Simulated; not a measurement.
## NiMoIrPdW: the effect of Hubbard term

Crystal: NiMoIrPdW.

```
Ni Mo Pd Ir W
1.0
     4.14670    0.00000    0.00000
    -2.07335    3.59115    0.00000
     0.00000    0.00000    5.41629
Ni Mo Pd Ir W
1 1 1 1 1
Direct
  0.00000 0.00000 0.02221
  0.66667 0.33333 0.45996
  0.33333 0.66667 0.74601
  0.33333 0.66667 0.25641
  0.66667 0.33333 0.99985
```

The cell was built by a generator and needn't be a form met in nature.

Alike in all runs:

| Property | Result |
| --- | --- |
| Program | unnamed code |
| Task | projected density of states |
| Functional | PBE |
| Potentials or basis | built-in PAW |
| Cutoff | 420 eV (not typed: the program's choice for these potentials) |
| k mesh | 7 × 7 × 5 |
| Occupations | fermi-dirac, width 0.05 eV |
| Spin | collinear spin, ferromagnetic start |
| Starting moments | [1.0, 1.0, 0.0, 0.6, 0.0] μB |
| Hubbard projectors | ortho-atomic (the default) |
| Double counting | fll (the default) |

```csv
Hubbard term,pressure (GPa),moment (μB),largest force (eV/Å)
"Ir d U = 2 eV, Mo d U = 2 eV, Ni d U = 2 eV, Pd d U = 2 eV, W d U = 2 eV",0.3,0.00,0.14
"Ir d U = 4 eV, Mo d U = 4 eV, Ni d U = 4 eV, Pd d U = 4 eV, W d U = 4 eV",10.7,1.50,2.44
"Ir d U = 6 eV, Mo d U = 6 eV, Ni d U = 6 eV, Pd d U = 6 eV, W d U = 6 eV",?,?,?
```

**Question.** What does the run with Hubbard term Ir d U = 6 eV, Mo d U = 6 eV, Ni d U = 6 eV, Pd d U = 6 eV, W d U = 6 eV give?

**Answer.** Pressure 31.3 GPa; moment 2.05 μB; largest force 3.66 eV/Å.

Caveats: the magnetic or orbital state may not be the lowest; the U is typed as a test and isn't derived for this compound; the starting moments weren't kept (some runs); forces of over 1 eV/Å show positions far from the minimum, so gaps and moduli don't describe the material at rest (some runs); the pressure on the cell as given is tens of GPa (some runs).

Cost: 3 timed runs behind this (inputs of 5 atoms) took 15 s to 1.8 min of wall time each, on 8 threads of Intel Xeon 6975P-C (Granite Rapids). Launch command: `dft run input.yaml --threads 8 --pin off --max-ram 20480MiB --backend cpu --events-out ev --progress --plain --runs-dir out`. The hosts were shared, and the program was a development build.
